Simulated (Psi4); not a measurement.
# C3H8Si (SMILES CC(C)[SiH]) at BP86/cc-pVQZ (density fitting, sweep point 5)

What is the energy change on altering one bond length of C3H8Si at BP86/cc-pVQZ (density fitting, sweep point 5)? Input form: a Python script.

The results are computed with Psi4 1.11.

## Step 1: The system as given

C3H8Si: 12 atoms, total charge 0, spin state singlet. SMILES: `CC(C)[SiH]`. The shape is that of a PBE0-D4/def2-TZVP optimisation. This is one conformer, not always the lowest.

Bond lengths: C1–C2 1.513 Å, C2–C3 1.532 Å, C2–Si4 1.900 Å, C1–H5 1.093 Å, C1–H6 1.093 Å, C1–H7 1.096 Å, C2–H8 1.091 Å, C3–H9 1.089 Å, C3–H10 1.146 Å, C3–H11 1.090 Å, Si4–H12 1.529 Å. Some angles: C1–C2–C3 114.4°, C1–C2–Si4 122.7°, C3–C2–Si4 84.0°, C1–C2–H8 111.2°, C3–C2–H8 110.2°, Si4–C2–H8 111.4°, C2–C1–H5 111.1°, C2–C1–H6 110.7°, C2–C1–H7 112.0°, C2–C3–H9 112.0°.

## Step 2: A single-point energy at BP86/cc-pVQZ (density fitting, sweep point 5)

Contents of job.py:

```python
import psi4

psi4.set_memory(1600000000)
psi4.set_num_threads(1)
psi4.set_output_file('c3h8si.out', False)

molecule = psi4.geometry("""
C     -0.253100     0.907000    -1.062800
C      0.097600    -0.436300    -0.460200
C      0.789900    -0.357500     0.904100
Si    -1.169000    -1.505700     0.467600
H     -0.840100     0.787500    -1.976500
H     -0.850600     1.498900    -0.364400
H      0.640200     1.486400    -1.322400
H      0.694200    -1.034400    -1.150400
H      0.750400     0.645900     1.325000
H      0.284700    -1.010900     1.698600
H      1.807500    -0.747500     0.908500
H     -1.874800    -0.288600     1.067000
symmetry c1
""")

psi4.set_options(dict(basis='cc-pVQZ', reference='rks', puream=True, scf_type='df', dft_radial_points=99, dft_spherical_points=590))

e_tot = psi4.energy("bp86")
print(f'bp86 energy: {e_tot:.10f} Eh')
for k, v in sorted(psi4.core.scalar_variables().items()):
    print(f'{k:45s} {v:18.10f}')
```

Launch:

```console
$ python job.py
```

c3h8si.out, cut to the lines that bear on the results:

```text
[...]
  Running in c1 symmetry.
[...]
  Nuclear repulsion =  159.990973078613564
[...]
  Multiplicity = 1
[...]
  Nalpha       = 20
  Nbeta        = 20
[...]
    Number of basis functions: 464
[...]
   @DF-RKS iter   1:  -407.82532554790185    3.16356e-01   2.70169e-03 DIIS/ADIIS
[...]
   @DF-RKS iter  10:  -408.64944608316193   -1.47383e-07   1.96287e-07 DIIS
[...]
    Orbital Energies [Eh]
    ---------------------
    Doubly Occupied:
       1A    -65.481163     2A     -9.930019     3A     -9.899426
       4A     -9.890954     5A     -5.057415     6A     -3.475881
       7A     -3.467652     8A     -3.464677     9A     -0.739127
      10A     -0.644394    11A     -0.537621    12A     -0.468592
      13A     -0.427119    14A     -0.379966    15A     -0.366132
      16A     -0.347497    17A     -0.327556    18A     -0.314939
      19A     -0.248050    20A     -0.191334
[...]
  @DF-RKS Final Energy:  -408.64944608316193
   => Energetics <=
    Nuclear Repulsion Energy =            159.9909730786135640
    One-Electron Energy =                -877.2884027429495291
    Two-Electron Energy =                 348.8098718724577338
    DFT Exchange-Correlation Energy =     -40.1618882912837307
    Empirical Dispersion Energy =           0.0000000000000000
    VV10 Nonlocal Energy =                  0.0000000000000000
    Total Energy =                       -408.6494460831619335
[...]
 Multipole Moments:
 ------------------------------------------------------------------------------------
     Multipole            Electronic (a.u.)      Nuclear  (a.u.)        Total (a.u.)
 ------------------------------------------------------------------------------------
 L = 1.  Multiply by 2.5417464519 to convert [e a0] to [Debye]
 Dipole X            :         -2.5210340            3.1032795            0.5822455
 Dipole Y            :         -4.9010675            5.3365084            0.4354409
 Dipole Z            :          0.3232835           -0.4259612           -0.1026778
 Magnitude           :                                                    0.7342760
[...]
```

The script printed:

```text
bp86 energy: -408.6494460832 Eh
CURRENT ENERGY                                   -408.6494460832
CURRENT REFERENCE ENERGY                         -408.6494460832
DD SOLVATION ENERGY                                 0.0000000000
DFT FUNCTIONAL TOTAL ENERGY                      -408.6494460832
DFT TOTAL ENERGY                                 -408.6494460832
DFT VV10 ENERGY                                     0.0000000000
DFT XC ENERGY                                     -40.1618882913
GRID ELECTRONS ALPHA                               19.9999966995
GRID ELECTRONS BETA                                19.9999966995
GRID ELECTRONS TOTAL                               39.9999933989
NUCLEAR REPULSION ENERGY                          159.9909730786
ONE-ELECTRON ENERGY                              -877.2884027429
PCM POLARIZATION ENERGY                             0.0000000000
PE ENERGY                                           0.0000000000
SCF ITERATION ENERGY                             -408.6494460832
SCF ITERATIONS                                     10.0000000000
SCF TOTAL ENERGY                                 -408.6494460832
TWO-ELECTRON ENERGY                               348.8098718725
XC GRID RADIAL POINTS                              99.0000000000
XC GRID SPHERICAL POINTS                          590.0000000000
XC GRID TOTAL POINTS                           658109.0000000000
```

It took 6 min on 1 thread of Intel Xeon Platinum 8259CL at 2.50GHz (Skylake/Cascade Lake), shared host; peak memory 1.5 GiB.

## Step 3: The distorted shape, same level

Contents of c3h8si.py:

```python
import psi4

psi4.set_memory('1600 MB')
psi4.set_num_threads(1)
psi4.set_output_file('c3h8si.out', False)

mol = psi4.geometry("""
0 1
C     -0.533652     1.981609    -1.544866
C      0.097600    -0.436300    -0.460200
C      0.789900    -0.357500     0.904100
Si    -1.169000    -1.505700     0.467600
H     -1.120652     1.862109    -2.458566
H     -1.131152     2.573509    -0.846466
H      0.359648     2.561009    -1.804466
H      0.694200    -1.034400    -1.150400
H      0.750400     0.645900     1.325000
H      0.284700    -1.010900     1.698600
H      1.807500    -0.747500     0.908500
H     -1.874800    -0.288600     1.067000
symmetry c1
""")

psi4.set_options(dict(basis='cc-pVQZ', reference='rks', puream=True, scf_type='df', dft_radial_points=99, dft_spherical_points=590))

result = psi4.energy("BP86", molecule=mol)
print('E =', round(result, 9))
for k, v in sorted(psi4.core.scalar_variables().items()):
    print(f'{k:45s} {v:18.10f}')
```

Launch:

```console
$ python c3h8si.py
```

c3h8si.out, cut to the lines that bear on the results:

```text
[...]
  Running in c1 symmetry.
[...]
  Nuclear repulsion =  142.328841889915054
[...]
  Multiplicity = 1
[...]
  Nalpha       = 20
  Nbeta        = 20
[...]
    Number of basis functions: 464
[...]
   @DF-RKS iter   1:  -406.91294188389759    7.11034e-01   3.42344e-03 DIIS/ADIIS
[...]
   @DF-RKS iter  14:  -408.51280967152894   -2.92925e-07   8.87689e-07 DIIS
[...]
    Orbital Energies [Eh]
    ---------------------
    Doubly Occupied:
       1A    -65.494757     2A     -9.936681     3A     -9.930024
       4A     -9.912309     5A     -5.069977     6A     -3.488480
       7A     -3.479948     8A     -3.477730     9A     -0.723758
      10A     -0.605682    11A     -0.552637    12A     -0.467010
      13A     -0.413453    14A     -0.360376    15A     -0.350301
      16A     -0.346333    17A     -0.344995    18A     -0.259097
      19A     -0.236724    20A     -0.195738
[...]
  @DF-RKS Final Energy:  -408.51280967152894
   => Energetics <=
    Nuclear Repulsion Energy =            142.3288418899150543
    One-Electron Energy =                -841.8489721479254513
    Two-Electron Energy =                 330.9674352634340835
    DFT Exchange-Correlation Energy =     -39.9601146769526707
    Empirical Dispersion Energy =           0.0000000000000000
    VV10 Nonlocal Energy =                  0.0000000000000000
    Total Energy =                       -408.5128096715289416
[...]
 Multipole Moments:
 ------------------------------------------------------------------------------------
     Multipole            Electronic (a.u.)      Nuclear  (a.u.)        Total (a.u.)
 ------------------------------------------------------------------------------------
 L = 1.  Multiply by 2.5417464519 to convert [e a0] to [Debye]
 Dipole X            :         -2.3062967            2.7543216            0.4480248
 Dipole Y            :         -6.5262343            6.6731352            0.1469008
 Dipole Z            :          1.2459278           -1.0255675            0.2203603
 Magnitude           :                                                    0.5204467
[...]
```

The script printed:

```text
E = -408.512809672
CURRENT ENERGY                                   -408.5128096715
CURRENT REFERENCE ENERGY                         -408.5128096715
DD SOLVATION ENERGY                                 0.0000000000
DFT FUNCTIONAL TOTAL ENERGY                      -408.5128096715
DFT TOTAL ENERGY                                 -408.5128096715
DFT VV10 ENERGY                                     0.0000000000
DFT XC ENERGY                                     -39.9601146770
GRID ELECTRONS ALPHA                               20.0000021468
GRID ELECTRONS BETA                                20.0000021468
GRID ELECTRONS TOTAL                               40.0000042936
NUCLEAR REPULSION ENERGY                          142.3288418899
ONE-ELECTRON ENERGY                              -841.8489721479
PCM POLARIZATION ENERGY                             0.0000000000
PE ENERGY                                           0.0000000000
SCF ITERATION ENERGY                             -408.5128096715
SCF ITERATIONS                                     14.0000000000
SCF TOTAL ENERGY                                 -408.5128096715
TWO-ELECTRON ENERGY                               330.9674352634
XC GRID RADIAL POINTS                              99.0000000000
XC GRID SPHERICAL POINTS                          590.0000000000
XC GRID TOTAL POINTS                           663740.0000000000
```

Wall time 6.7 min (1 thread of Intel Xeon Platinum 8259CL at 2.50GHz (Skylake/Cascade Lake), shared host); peak memory 1.5 GiB.

## Step 4: Results

At BP86/cc-pVQZ (density fitting, sweep point 5):

```
                                                         quantity          value
                                        first shape: total energy  -408.64945 Eh
                                       first shape: dipole moment         1.87 D
                                         first shape: HOMO energy       -5.21 eV
                                         first shape: LUMO energy       -2.31 eV
                                       first shape: HOMO–LUMO gap        2.90 eV
                                    distorted shape: total energy  -408.51281 Eh
                                   distorted shape: dipole moment         1.32 D
                                     distorted shape: HOMO energy       -5.33 eV
                                     distorted shape: LUMO energy       -3.43 eV
                                   distorted shape: HOMO–LUMO gap        1.89 eV
energy change with the C1–C2 bond stretched from 1.513 to 2.724 Å       3.718 eV
```

**Reading.** One bond (distorted shape) is far stretched, which a spin-restricted single reference describes badly; a broken-symmetry solution may lie lower. With the C1–C2 bond stretched from 1.513 to 2.724 Å the energy rises by 3.72 eV (86 kcal/mol). The first shape isn't relaxed at this level, so the change isn't measured from a minimum. A restricted reference can't describe the breaking bond well at this length.
